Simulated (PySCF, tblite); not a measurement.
**C₅H₁₀N₂SeSi: geometry, infrared bands and NMR shifts**

Wanted: the infrared bands and NMR shifts of C₅H₁₀N₂SeSi (`C#C[Si@@]([SeH])(N=C)N(C)C`), by calculation.

Programs: tblite 0.8.0 and PySCF 2.14.0, with density-fitted response routines of our own. Each step states its level of theory. These are calculated values for one molecule in the gas phase, unless marked as measured. Atoms count from 0, in the outputs and in this text.

### Step 1. Starting geometry

19 atoms, charge 0, multiplicity 1; geometry from: force field or distance geometry start.

Bonds of the start (Å): C0–C1 1.20, C1–Si2 1.83, Si2–Se3 2.28, Si2–N4 1.78, N4–C5 1.28, Si2–N6 1.82, N6–C7 1.46, N6–C8 1.47, C0–H9 1.06, Se3–H10 1.53, C5–H11 1.09, C5–H12 1.10, C7–H13 1.11, C7–H14 1.12, C7–H15 1.10, C8–H16 1.11, C8–H17 1.11, C8–H18 1.11.

### Step 2. Geometry optimisation with GFN2-xTB

What the job is given:

```
{"job": {"kind": "relax", "xc": "GFN2-xTB", "basis": "xTB"}, "charge": 0, "multiplicity": 1}
C      0.298800     3.108100     0.376200
C      0.478000     1.930000     0.270500
Si     0.780000     0.132800     0.135400
Se     2.616300    -0.201700    -1.174900
N      1.074100    -0.537400     1.760000
C      1.306300    -1.785200     1.930600
N     -0.666500    -0.678800    -0.611700
C     -0.941100    -0.109400    -1.929000
C     -1.833400    -0.528100     0.265400
H      0.116500     4.150900     0.466400
H      3.476300     0.582700    -0.174800
H      1.329200    -2.485400     1.101900
H      1.486700    -2.155000     2.945600
H     -1.180800     0.970700    -1.874400
H     -1.810900    -0.633000    -2.396400
H     -0.079300    -0.259300    -2.594900
H     -2.711400    -1.049700    -0.170600
H     -2.103300     0.541700     0.405900
H     -1.645500    -0.984800     1.261500
```

The run is started by

```bash
$ OMP_NUM_THREADS=1 python probes_run.py task.json out
```

The driver reads the jobs from task.json and runs them one after another.

Log:

```text
step      E/eV     max force
  0    -720.47198    1.858
  1    -720.60884    1.580
  2    -720.67608    2.318
  3    -720.68873    2.108
  4    -720.72534    0.495
  5    -720.73562    0.308
  6    -720.76739    1.026
  7    -720.79115    0.857
  8    -720.80487    0.263
  9    -720.81185    0.216
 10    -720.82166    0.411
 11    -720.83065    0.425
 12    -720.84055    0.313
 13    -720.84891    0.217
 14    -720.85545    0.205
 15    -720.86057    0.228
 16    -720.86520    0.206
 17    -720.86873    0.176
 18    -720.87087    0.092
 19    -720.87231    0.097
 20    -720.87390    0.118
 21    -720.87604    0.158
 22    -720.87861    0.154
 23    -720.88126    0.123
 24    -720.88378    0.114
 25    -720.88647    0.164
 26    -720.88969    0.207
 27    -720.89313    0.177
 28    -720.89636    0.150
 29    -720.89943    0.151
 30    -720.90253    0.200
 31    -720.90548    0.192
 32    -720.90810    0.112
 33    -720.91043    0.103
 34    -720.91268    0.108
 35    -720.91499    0.148
 36    -720.91715    0.116
 37    -720.91885    0.093
 38    -720.92022    0.084
 39    -720.92139    0.123
 40    -720.92281    0.110
 41    -720.92448    0.102
 42    -720.92673    0.103
 43    -720.92832    0.127
 44    -720.93056    0.135
 45    -720.93266    0.165
 46    -720.93506    0.176
 47    -720.93746    0.145
 48    -720.93982    0.133
 49    -720.94167    0.197
 50    -720.94364    0.161
 51    -720.94546    0.133
 52    -720.94790    0.166
 53    -720.94918    0.104
 54    -720.95099    0.099
 55    -720.95246    0.090
 56    -720.95361    0.172
 57    -720.95469    0.066
 58    -720.95562    0.051
 59    -720.95611    0.060
 60    -720.95650    0.065
 61    -720.95718    0.067
 62    -720.95782    0.101
 63    -720.95857    0.124
 64    -720.95957    0.125
 65    -720.96108    0.099
 66    -720.96284    0.096
 67    -720.96445    0.145
 68    -720.96622    0.232
 69    -720.96868    0.315
 70    -720.97182    0.350
 71    -720.97485    0.313
 72    -720.97414    0.446
 73    -720.97956    0.146
 74    -720.98177    0.115
 75    -720.98779    0.168
 76    -720.99065    0.151
 77    -720.99387    0.087
 78    -720.99387    0.264
 79    -720.99574    0.095
 80    -720.99678    0.087
 81    -720.99931    0.070
 82    -720.99987    0.080
 83    -721.00050    0.075
 84    -721.00148    0.075
 85    -721.00235    0.081
 86    -721.00301    0.073
 87    -721.00365    0.085
 88    -721.00437    0.082
 89    -721.00566    0.070
 90    -721.00654    0.083
 91    -721.00729    0.068
 92    -721.00784    0.069
 93    -721.00843    0.072
 94    -721.00943    0.086
 95    -721.01067    0.111
 96    -721.01171    0.117
 97    -721.01257    0.142
 98    -721.01352    0.120
 99    -721.01526    0.069
100    -721.01623    0.076
101    -721.01679    0.045
102    -721.01714    0.064
103    -721.01753    0.040
104    -721.01796    0.044
105    -721.01820    0.027
106    -721.01834    0.032
107    -721.01845    0.054
108    -721.01862    0.044
109    -721.01894    0.032
110    -721.01947    0.055
111    -721.01990    0.066
112    -721.02037    0.069
113    -721.02074    0.066
114    -721.02107    0.057
115    -721.02140    0.049
116    -721.02174    0.043
117    -721.02200    0.034
118    -721.02219    0.040
119    -721.02238    0.041
120    -721.02262    0.033
121    -721.02293    0.047
122    -721.02326    0.061
123    -721.02353    0.056
124    -721.02372    0.043
125    -721.02390    0.029
126    -721.02409    0.035
127    -721.02432    0.034
128    -721.02447    0.023
129    -721.02457    0.018
130    -721.02462    0.024
131    -721.02468    0.032
132    -721.02478    0.035
133    -721.02488    0.025
134    -721.02499    0.022
135    -721.02510    0.031
136    -721.02526    0.048
137    -721.02547    0.053
138    -721.02570    0.050
139    -721.02587    0.034
140    -721.02598    0.025
141    -721.02605    0.034
142    -721.02612    0.029
143    -721.02618    0.018
144    -721.02621    0.018
145    -721.02626    0.037
146    -721.02631    0.033
147    -721.02637    0.018
148    -721.02642    0.013
149    -721.02645    0.020
150    -721.02647    0.020
151    -721.02649    0.019
152    -721.02651    0.009
```

Step by step: (not every step is listed)

```tsv
step	energy from step 0 (eV)	largest force (eV/Å)
0	0.0000	1.8581
1	-0.1369	1.5796
2	-0.2041	2.3182
3	-0.2167	2.1075
4	-0.2534	0.4946
5	-0.2636	0.3080
6	-0.2954	1.0261
7	-0.3192	0.8569
8	-0.3329	0.2631
21	-0.4041	0.1579
34	-0.4407	0.1084
47	-0.4655	0.1447
60	-0.4845	0.0649
73	-0.5076	0.1464
86	-0.5310	0.0726
99	-0.5433	0.0692
112	-0.5484	0.0687
125	-0.5519	0.0291
138	-0.5537	0.0497
147	-0.5544	0.0181
148	-0.5544	0.0125
149	-0.5545	0.0204
150	-0.5545	0.0195
151	-0.5545	0.0185
152	-0.5545	0.0092
```

Distances of close pairs at the start and the end, largest changes first:

```tsv
bond	before (Å)	after (Å)	change (Å)
Si2–N6	1.819	1.710	-0.109
Se3–H10	1.535	1.435	-0.100
Si2–N4	1.782	1.735	-0.047
N4–C5	1.281	1.245	-0.036
C1–Si2	1.827	1.862	+0.035
Si2–Se3	2.281	2.311	+0.031
C8–H18	1.112	1.085	-0.027
N6–C8	1.468	1.441	-0.026
```

The next job starts from the end point, and lists it.

### Step 3. Infrared spectrum with GFN2-xTB

What the job is given:

```
{"job": {"kind": "ir", "xc": "GFN2-xTB", "basis": "xTB"}, "charge": 0, "multiplicity": 1}
C      0.728308     3.064263     0.910840
C      0.649868     1.899723     0.621345
Si     0.560113     0.120875     0.078222
Se     2.318111    -0.243467    -1.377111
N      0.648063    -0.827765     1.528136
C      1.632397    -1.373395     2.059901
N     -0.869519    -0.408424    -0.696006
C     -1.105551    -0.185539    -2.097780
C     -2.085991    -0.516453     0.068949
H      0.796136     4.079521     1.180491
H      3.274286    -0.286350    -0.307776
H      2.654579    -1.339692     1.658187
H      1.500486    -1.931378     2.981824
H     -1.642943     0.754540    -2.272225
H     -1.702312    -1.004788    -2.507179
H     -0.159282    -0.146171    -2.637162
H     -2.698613    -1.328519    -0.329592
H     -2.667925     0.411175     0.025397
H     -1.840014    -0.728905     1.104076
```

Log:

```text
mode    cm-1     km/mol
  1      43.0      0.62
  2      59.5      2.79
  3      66.1      0.28
  4      83.5      1.16
  5     110.4      3.27
  6     113.9      2.10
  7     129.5      9.72
  8     140.8      9.94
  9     183.6     11.28
 10     200.0      0.10
 11     249.4      4.89
 12     257.7      6.36
 13     261.3     12.15
 14     284.5     23.22
 15     319.5     24.37
 16     359.6     20.34
 17     421.3     80.36
 18     492.5     22.39
 19     598.8     13.81
 20     617.8    128.77
 21     677.4     31.60
 22     679.0     40.28
 23     745.2    137.99
 24     782.1    111.65
 25    1000.9      5.72
 26    1043.0    124.40
 27    1060.2      8.01
 28    1089.6      0.54
 29    1127.0      2.97
 30    1138.4     23.32
 31    1211.3     48.53
 32    1311.8     73.34
 33    1415.4      0.46
 34    1428.7      0.79
 35    1440.2      3.40
 36    1469.9      0.59
 37    1482.9      6.88
 38    1494.0      7.48
 39    1504.6      0.68
 40    1769.3    112.31
 41    2081.9    351.32
 42    2198.1     33.32
 43    2814.2     92.57
 44    2900.6     55.81
 45    2908.8     68.64
 46    2960.0     26.68
 47    2964.9     82.97
 48    2993.4     42.88
 49    2998.8     41.18
 50    3061.5     14.10
 51    3351.1      0.05
```

Which atoms move in the most intense modes:

```tsv
cm⁻¹	km/mol	atoms
618	128.8	Si2 33 %, C0 18 %, C1 14 %
745	138.0	Si2 48 %, C8 10 %
782	111.7	Si2 48 %, N4 22 %
1043	124.4	H15 27 %, C7 16 %, N6 15 %, C8 15 %
1769	112.3	C5 49 %, N4 49 %
2082	351.3	H10 99 %
2814	92.6	H11 93 %
2965	83.0	H16 80 %
```

### Step 4. Shielding tensors: PBE0/pcSseg-1

Same as in step 3 but for these lines:

```diff
@@ -1,2 +1,2 @@
-{"job": {"kind": "ir", "xc": "GFN2-xTB", "basis": "xTB"}, "charge": 0, "multiplicity": 1}
+{"job": {"kind": "nmr", "xc": "PBE0", "basis": "pcSseg-1"}, "charge": 0, "multiplicity": 1}
 C      0.728308     3.064263     0.910840
```

Method: GIAO PBE0/pcSseg-1 NMR shielding, non-relativistic, gas phase.

Log:

```text
coarse grid: 74608 points
cycle   1  E = -2995.9149855974  dE =  1.013e-01  |g| = 8.488e-01  |ddm| = 4.165e+00
cycle   2  E = -2995.8496645287  dE =  6.532e-02  |g| = 8.605e-01  |ddm| = 1.299e+00
cycle   3  E = -2995.9752211902  dE = -1.256e-01  |g| = 3.494e-01  |ddm| = 9.418e-01
cycle   4  E = -2996.0007266099  dE = -2.551e-02  |g| = 8.613e-02  |ddm| = 2.899e-01
cycle   5  E = -2996.0021899672  dE = -1.463e-03  |g| = 3.825e-02  |ddm| = 9.108e-02
cycle   6  E = -2996.0025213280  dE = -3.314e-04  |g| = 1.100e-02  |ddm| = 3.135e-02
cycle   7  E = -2996.0025499052  dE = -2.858e-05  |g| = 2.599e-03  |ddm| = 9.542e-03
cycle   8  E = -2996.0025511818  dE = -1.277e-06  |g| = 9.738e-04  |ddm| = 2.670e-03
final grid: 156744 points
cycle   9  E = -2996.0025508621  dE =  2.651e-07  |g| = 1.540e-03  |ddm| = 2.761e-03
cycle  10  E = -2996.0025496997  dE =  1.162e-06  |g| = 2.703e-03  |ddm| = 3.407e-03
cycle  11  E = -2996.0025513688  dE = -1.669e-06  |g| = 3.826e-04  |ddm| = 2.169e-03
cycle  12  E = -2996.0025514046  dE = -3.577e-08  |g| = 5.187e-05  |ddm| = 2.845e-04
cycle  13  E = -2996.0025514052  dE = -6.385e-10  |g| = 8.253e-06  |ddm| = 5.074e-05
converged SCF energy = -2996.0025514052

GIAO shielding tensors (ppm)
atom      isotropic    diamagn.    paramagn.     s11        s22        s33       span
  0 C       84.683     261.761    -177.078      7.954     11.937    234.158    226.204
  1 C       96.132     262.698    -166.566     -4.659      0.667    292.388    297.047
  2 Si     377.055     882.426    -505.371    312.749    366.443    451.974    139.225
  3 Se    2205.449    3003.626    -798.177   1878.086   2348.116   2390.145    512.059
  4 N     -147.592     334.488    -482.080   -522.410   -190.731    270.366    792.776
  5 C       16.260     251.459    -235.199    -75.476     -6.308    130.564    206.040
  6 N      230.646     328.465     -97.820    213.848    217.371    260.718     46.870
  7 C      147.495     244.227     -96.733    126.548    132.773    183.162     56.614
  8 C      148.491     245.209     -96.717    123.363    135.855    186.255     62.892
  9 H       29.615      33.696      -4.082     24.641     24.798     39.405     14.764
 10 H       31.286      31.469      -0.183     21.448     26.058     46.353     24.905
 11 H       23.270      30.192      -6.923     20.939     21.947     26.923      5.984
 12 H       23.241      28.034      -4.793     21.318     23.363     25.041      3.723
 13 H       29.098      28.979       0.119     24.746     26.631     35.917     11.172
 14 H       29.183      28.618       0.565     25.011     26.046     36.490     11.479
 15 H       28.939      30.218      -1.279     21.989     31.911     32.918     10.929
 16 H       29.334      29.154       0.181     24.663     26.482     36.858     12.195
 17 H       29.157      29.615      -0.458     24.199     27.196     36.077     11.878
 18 H       27.597      30.040      -2.443     21.761     27.106     33.924     12.163
```

Run time: 2.2 min. Hardware: 1 thread of Arm Neoverse N1, shared host; peak memory 1.1 GiB.

Shifts follow as δ = σ(reference) − σ, with reference shieldings (ppm) from runs at the same level and on the same kind of geometry: 1H TMS 31.72, 13C TMS 186.9, 29Si TMS 349.2, 15N NH3 267.7, 77Se Me2Se 1758. The references are single molecules in the gas phase, so shifts against H2O, NH3, PH3, H3PO4 or CFCl3 are not on the usual liquid scales and can be off by tens of ppm. Atoms listed in one row are averaged.

```tsv
atoms	environment	σ (ppm)	δ (ppm)
C5	C=N carbon	16.3	170.7
C0	terminal alkyne carbon	84.7	102.2
C1	alkyne carbon	96.1	90.8
C7, C8	methyl carbon bonded to N	148.0	38.9
H12	hydrogen on a C=N carbon	23.24	8.48
H11	hydrogen on a C=N carbon	23.27	8.45
H13, H14, H15, H16, H17, H18	hydrogen on a methyl carbon bonded to N	28.88	2.83
H9	hydrogen on a terminal alkyne carbon	29.61	2.10
H10	hydrogen on a selenium bonded to Si	31.29	0.43
Si2	silicon bonded to C, 2 N, Se	377.1	-27.9
Se3	selenium bonded to Si, H	2205	-447
N4	imine nitrogen	-147.6	415.3
N6	nitrogen bonded to 2 C, Si	230.6	37.1
```

Charges from the same density, by scheme (e):

```tsv
atoms	Mulliken	IAO	Hirshfeld	ESP fit
C0	-0.23	-0.19	-0.09	-0.57
C1	-0.14	-0.36	-0.17	0.24
Si2	1.16	1.13	0.40	-0.02
Se3	-0.47	-0.26	-0.10	-0.32
N4	-0.55	-0.51	-0.22	-0.36
C5	0.06	-0.06	0.04	0.18
N6	-0.77	-0.50	-0.17	0.13
C7, C8	-0.08	-0.30	-0.07	-0.45
```

Mayer bond orders: C0–C1 2.54, C1–Si2 0.84, Si2–Se3 0.89, Si2–N4 0.95, N4–C5 1.99, Si2–N6 1.02, N6–C7 0.96, N6–C8 0.95.

The fields below are evaluated on a grid from the run's orbitals.

Frontier orbitals at PBE0/pcSseg-1, with the share of their density that lies nearest to each atom:

```tsv
orbital	energy (eV)	lies on
HOMO	-6.58	N6 49 %; Se3 18 %; H13, H17 about 6 % each
LUMO	-1.05	C5 33 %; N4 28 %; H11, H12 about 9 % each
```

ELF in a plane through or near 5 of the atoms.

Values, 10 rows by 14 columns:
```
0.00 0.00 0.00 0.00 0.00 0.00 0.00 0.00 0.00 0.00 0.00 0.00 0.00 0.00
0.00 0.00 0.00 0.00 0.00 0.00 0.00 0.00 0.00 0.00 0.00 0.00 0.00 0.00
0.00 0.00 0.00 0.11 0.05 0.00 0.00 0.00 0.00 0.00 0.00 0.00 0.00 0.00
0.00 0.00 0.78 1.00 0.90 0.17 0.30 0.00 0.02 0.74 0.96 0.06 0.00 0.00
0.00 0.00 0.08 0.45 0.76 0.22 0.80 0.03 0.54 0.72 0.96 0.16 0.00 0.00
0.00 0.00 0.00 0.02 0.05 0.12 0.23 0.16 0.17 0.45 0.26 0.01 0.00 0.00
0.00 0.00 0.00 0.06 0.51 0.68 0.58 0.54 0.01 0.00 0.00 0.00 0.00 0.00
0.00 0.00 0.00 0.07 0.50 0.20 0.62 0.56 0.08 0.00 0.00 0.00 0.00 0.00
0.00 0.00 0.00 0.00 0.54 0.98 0.46 0.03 0.00 0.00 0.00 0.00 0.00 0.00
0.00 0.00 0.00 0.00 0.00 0.00 0.00 0.00 0.00 0.00 0.00 0.00 0.00 0.00
```
The map spans 11.4 Å across and 12.9 Å up, centred on the molecule. Atoms in the plane (x, y in Å): C0 (-1.2, -2.9), N4 (-1.4, 1.0), C8 (1.6, 0.7), H12 (-2.9, 2.3), H16 (2.4, 1.5).

On the surface of density 0.002 e/bohr³ the electrostatic potential runs from -1.07 V near N4 to 1.37 V near H9.

### Step 5. Summary of results

| quantity | value |
| --- | --- |
| strongest single infrared mode (GFN2-xTB) | 2082 cm⁻¹, 351 km/mol |
| zero-point energy (GFN2-xTB) | 85.9 kcal/mol |
| 13C shifts against TMS (PBE0/pcSseg-1, means over atoms taken as alike) | 170.7, 102.2, 90.8, 38.9 ppm |
| 1H shifts against TMS (PBE0/pcSseg-1, means over atoms taken as alike) | 8.48, 8.45, 2.83, 2.10, 0.43 ppm |
| 29Si shifts against TMS (PBE0/pcSseg-1) | -27.9 ppm |
| 77Se shifts against Me2Se (PBE0/pcSseg-1) | -447 ppm |
| 15N shifts against NH3 (PBE0/pcSseg-1) | 415.3, 37.1 ppm |
| surface potential, least and greatest | -1.07 V and 1.37 V |

What this shows: Relaxing lowered the energy by 0.555 eV in 152 steps; the close pair that moved most is Si2–N6, from 1.819 to 1.710 Å. No mode is imaginary among the 51: a minimum at this level. The strongest single mode, at 2082 cm⁻¹, moves mainly H10. GFN2-xTB is a fitted tight-binding method: band positions and strengths are rough. Its intensities can rank the bands wrongly. At PBE0/pcSseg-1: The largest span, 793 ppm, is at N4, where the paramagnetic term is -482 ppm. At PBE0/pcSseg-1, counted by nearest atom on the grid, the HOMO lies on N6 49 %; Se3 18 %, the LUMO on C5 33 %; N4 28 %. Spin-orbit coupling is left out, which matters for shieldings and couplings at and beside the heavy atoms.
